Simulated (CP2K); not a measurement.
**CH4OSSi (SMILES S[SiH]1CO1): a chain of runs**

Wanted: a structure relaxation (GFN1-xTB), then the harmonic vibrations of CH4OSSi. 

Program for the calculation: CP2K 2026.2.

## (1) The structure to begin with

CH4OSSi has 8 atoms, charge 0, and is taken as a singlet. SMILES: `S[SiH]1CO1`. The coordinates come from a GFN2-xTB relaxation. This is one conformer, not always the lowest. The run starts from this shape.

Bond lengths: S1–Si2 2.133 Å, Si2–C3 1.842 Å, Si2–O4 1.641 Å, C3–O4 1.475 Å, S1–H5 1.325 Å, Si2–H6 1.439 Å, C3–H7 1.081 Å, C3–H8 1.080 Å. Some angles: S1–Si2–C3 121.4°, S1–Si2–O4 114.6°, C3–Si2–O4 49.7°, Si2–C3–O4 58.0°, Si2–O4–C3 72.3°, S1–Si2–H6 114.3°, C3–Si2–H6 122.0°, O4–Si2–H6 117.9°, Si2–S1–H5 95.6°, Si2–C3–H7 122.8°.

## (2) A geometry optimisation at GFN1-xTB (run 1)

The input, job.inp:

```
&GLOBAL
  PROJECT job
  RUN_TYPE GEO_OPT
  PRINT_LEVEL LOW
&END GLOBAL

&FORCE_EVAL
  METHOD QS
  &DFT
    &QS
      METHOD XTB
      EPS_DEFAULT 1.0E-10
      &XTB
        GFN_TYPE 1
        CHECK_ATOMIC_CHARGES F
      &END XTB
    &END QS
    # cluster boundary conditions
    &POISSON
      PERIODIC NONE
      POISSON_SOLVER ANALYTIC
    &END POISSON
    &SCF
      SCF_GUESS ATOMIC
      EPS_SCF 1.0E-07
      MAX_SCF 80
      ADDED_MOS 2
      &DIAGONALIZATION
        ALGORITHM STANDARD
      &END DIAGONALIZATION
      &MIXING
        METHOD BROYDEN_MIXING
        ALPHA 0.2
        NBUFFER 8
      &END MIXING
      &SMEAR ON
        METHOD FERMI_DIRAC
        ELECTRONIC_TEMPERATURE [K] 300
      &END SMEAR
    &END SCF
    &PRINT
      &MOMENTS
        PERIODIC F
        REFERENCE COM
        MAX_MOMENT 1
      &END MOMENTS
      &MULLIKEN OFF
      &END MULLIKEN
      &HIRSHFELD OFF
      &END HIRSHFELD
    &END PRINT
  &END DFT
  &SUBSYS
    &CELL
      ABC 14.5 13.8 12.1
      PERIODIC NONE
    &END CELL
    &COORD
      UNIT bohr
      S     -3.6786921     1.4747234    -1.8230566
      Si     0.0540273     1.4240220    -0.3034711
      C      1.8033278    -1.5573800     0.1132324
      O      0.4029841    -0.3625818     2.2062175
      H     -4.7136384     0.1455089     0.0298955
      H      1.3059897     3.8371834    -0.3297572
      H      1.0165593    -3.3776587    -0.3756776
      H      3.8094611    -1.5838173     0.4826361
    &END COORD
    &TOPOLOGY
      &CENTER_COORDINATES
      &END CENTER_COORDINATES
    &END TOPOLOGY
  &END SUBSYS
&END FORCE_EVAL

# ionic moves
&MOTION
  &GEO_OPT
    OPTIMIZER BFGS
    MAX_ITER 100
    MAX_FORCE 1.0E-04
    RMS_FORCE 6.7E-05
  &END GEO_OPT
  &PRINT
    &TRAJECTORY
      &EACH
        GEO_OPT 1
      &END EACH
    &END TRAJECTORY
    &FORCES ON
      &EACH
        GEO_OPT 1
      &END EACH
    &END FORCES
    &RESTART OFF
    &END RESTART
    &RESTART_HISTORY OFF
    &END RESTART_HISTORY
  &END PRINT
&END MOTION
```

Launch:

```
$ OMP_NUM_THREADS=1 cp2k.psmp -i job.inp -o job.out
```

The program printed:

```text
CP2K| version string:                                       CP2K version 2026.2
[...]
 GLOBAL| Method name                                                        CP2K
[...]
 GLOBAL| Run type                                                        GEO_OPT
[...]
                             - Atoms:                                          8
[...]
                             - Spherical basis functions:                     34
[...]
 Number of electrons:                                                         24
[...]
     1 NoMix/Diag. 0.20E+00    0.0     1.11545192       -14.4048756636 -1.44E+01
[...]
  *** SCF run converged in    51 steps ***
[...]
 ENERGY| Total FORCE_EVAL ( QS ) energy [hartree]            -14.571001968995263
[...]
 OPT| Step number                                                              0
[...]
 OPT| Total energy [hartree]                                      -14.5710019690
[...]
 OPT| Step number                                                             22
[...]
 OPT| Total energy [hartree]                                      -14.5752016835
[...]
 OPT| Step number                                                             23
[...]
 OPT| Total energy [hartree]                                      -14.5752016159
[...]
 ***                    GEOMETRY OPTIMIZATION COMPLETED                      ***
[...]
    22 Broy./Diag. 0.20E+00    0.0     0.00000010       -14.5752015618 -4.39E-08
  *** SCF run converged in    22 steps ***
[...]
  Fermi energy:                                                -0.22988428155562
[...]
 TB_DIPOLE| Moment [Debye]         -0.41127482      -0.02103133      -2.14584857
 TB_DIPOLE| Derivative [a.u.]       0.00000000       0.00000000       0.00000000
 ENERGY| Total FORCE_EVAL ( QS ) energy [hartree]            -14.575201561759737
[...]
```

Run time: 2 s. Hardware: 1 thread of Arm Neoverse N1, shared host; peak memory 0.15 GiB.

The path in brief:

```csv
step,energy from the first frame kept (eV),largest force (eV/Å)
1,0.0000,0.7098
2,-0.0130,0.3982
3,-0.0179,0.1500
4,-0.0195,0.0821
5,-0.0208,0.1156
6,-0.0217,0.1328
7,-0.0227,0.0994
8,-0.0234,0.0844
9,-0.0237,0.0467
10,-0.0238,0.0227
11,-0.0239,0.0177
12,-0.0240,0.0429
13,-0.0241,0.0591
14,-0.0242,0.0524
15,-0.0243,0.0237
16,-0.0244,0.0120
17,-0.0244,0.0335
18,-0.0245,0.0382
19,-0.0245,0.0254
20,-0.0246,0.0073
21,-0.0246,0.0072
22,-0.0246,0.0072
23,-0.0246,0.0031
24,-0.0246,0.0031
```

After the run. Bond lengths: S1–Si2 2.077 Å, Si2–C3 1.838 Å, Si2–O4 1.637 Å, S1–H5 1.320 Å, Si2–H6 1.438 Å, C3–H7 1.091 Å, C3–H8 1.090 Å. Angles: S1–Si2–C3 127.6°, S1–Si2–O4 118.9°, C3–Si2–O4 52.2°, S1–Si2–H6 112.1°, C3–Si2–H6 117.1°, O4–Si2–H6 115.2°, Si2–S1–H5 96.0°, Si2–C3–H7 124.6°, Si2–C3–H8 125.6°, H7–C3–H8 109.8°. A long bond or contact: C3–O4 1.539 Å.

## (3) The harmonic vibrations at GFN1-xTB (run 2)

The input, qs.inp:

```
&global
 project qs
 run_type VIBRATIONAL_ANALYSIS
 print_level LOW
&end global

! normal modes by finite differences
&vibrational_analysis
 dx 0.005
 intensities T
 nproc_rep 1
 ! extra output
 &print
  &program_run_info ON
  &end program_run_info
 &end print
&end vibrational_analysis

&force_eval
 method QUICKSTEP
 &dft
  ! Quickstep
  &qs
   method XTB
   eps_default 1.0E-10
   &xtb
    gfn_type 1
    check_atomic_charges F
   &end xtb
  &end qs
  &poisson
   periodic NONE
   poisson_solver ANALYTIC
  &end poisson
  &scf
   scf_guess ATOMIC
   eps_scf 1.0E-08
   max_scf 80
   added_mos 2
   &diagonalization
    algorithm STANDARD
   &end diagonalization
   &mixing
    method BROYDEN_MIXING
    alpha 0.2
    nbuffer 8
   &end mixing
   &smear ON
    method FERMI_DIRAC
    electronic_temperature [K] 300
   &end smear
  &end scf
  &print
   &moments
    periodic F
    reference COM
    max_moment 1
   &end moments
   &mulliken OFF
   &end mulliken
   &hirshfeld OFF
   &end hirshfeld
  &end print
 &end dft
 &subsys
  ! box in angstrom
  &cell
   abc 14.5 13.8 12.1
   periodic NONE
  &end cell
  &coord
   UNIT bohr
   S     10.4403476    14.5404731     9.5783376
   Si    14.0984227    14.1902691    10.9560255
   C     15.9773944    11.2867068    11.2672955
   O     14.5805164    12.5091460    13.5073447
   H      9.4307311    12.8287894    11.0870855
   H     15.4612799    16.5384352    10.8428252
   H     15.2424950     9.3807706    10.9849987
   H     17.9887697    11.1995488    11.7064792
  &end coord
  &topology
   &center_coordinates
   &end center_coordinates
  &end topology
 &end subsys
&end force_eval
```

Launch:

```
$ OMP_NUM_THREADS=1 cp2k.psmp qs.inp > qs.out
```

The program printed:

```text
CP2K| version string:                                       CP2K version 2026.2
[...]
 GLOBAL| Method name                                                        CP2K
[...]
 GLOBAL| Run type                                           VIBRATIONAL_ANALYSIS
[...]
                             - Atoms:                                          8
[...]
                             - Spherical basis functions:                     34
[...]
  Dipole moment [Debye]
    X=   -0.00175382 Y=    0.00217409 Z=    0.00000774     Total=     0.00279332
 VIB|
[...]
 VIB|Frequency (cm^-1)  1.5326634768E+02    1.7084708741E+02    2.1236574993E+02
 VIB|IR int (KM/Mole)   2.7043180665E+01    2.0610307922E-01    1.7796804093E+01
[...]
 VIB|Frequency (cm^-1)  1.1277860955E+03    1.4428538871E+03    2.2693296298E+03
 VIB|IR int (KM/Mole)   3.0504378333E+00    1.4412448767E+00    5.9729397580E+01
[...]
 VIB|Frequency (cm^-1)  2.6307705104E+03    3.0222416371E+03    3.0483452802E+03
 VIB|IR int (KM/Mole)   5.5400881081E+00    1.0081301911E+01    1.0634678238E+01
[...]
```

Wall time 4.5 s (1 thread of Arm Neoverse N1, shared host); peak memory 0.16 GiB.

## (4) Outcome

| quantity | value |
| --- | --- |
| run 1, GFN1-xTB: total energy at the end | -14.57520 Eh |
| run 1, GFN1-xTB: dipole moment (from atomic charges alone) | 2.19 D |
| run 1, GFN1-xTB: dispersion energy | -6.73 kJ/mol |
| run 2, GFN1-xTB: lowest harmonic wavenumber | 153 cm⁻¹ |
| run 2, GFN1-xTB: highest harmonic wavenumber | 3048 cm⁻¹ |
| run 2, GFN1-xTB: zero-point energy | 124.4 kJ/mol |

In words: The dipole (run 1, GFN1-xTB) comes from point charges on the atoms alone, without atomic dipoles, so it is partial. The optimisation (run 1, GFN1-xTB) took 23 steps and changed the energy by -0.114 eV. All 18 modes (run 2, GFN1-xTB) are real, so the shape is a minimum at this level.
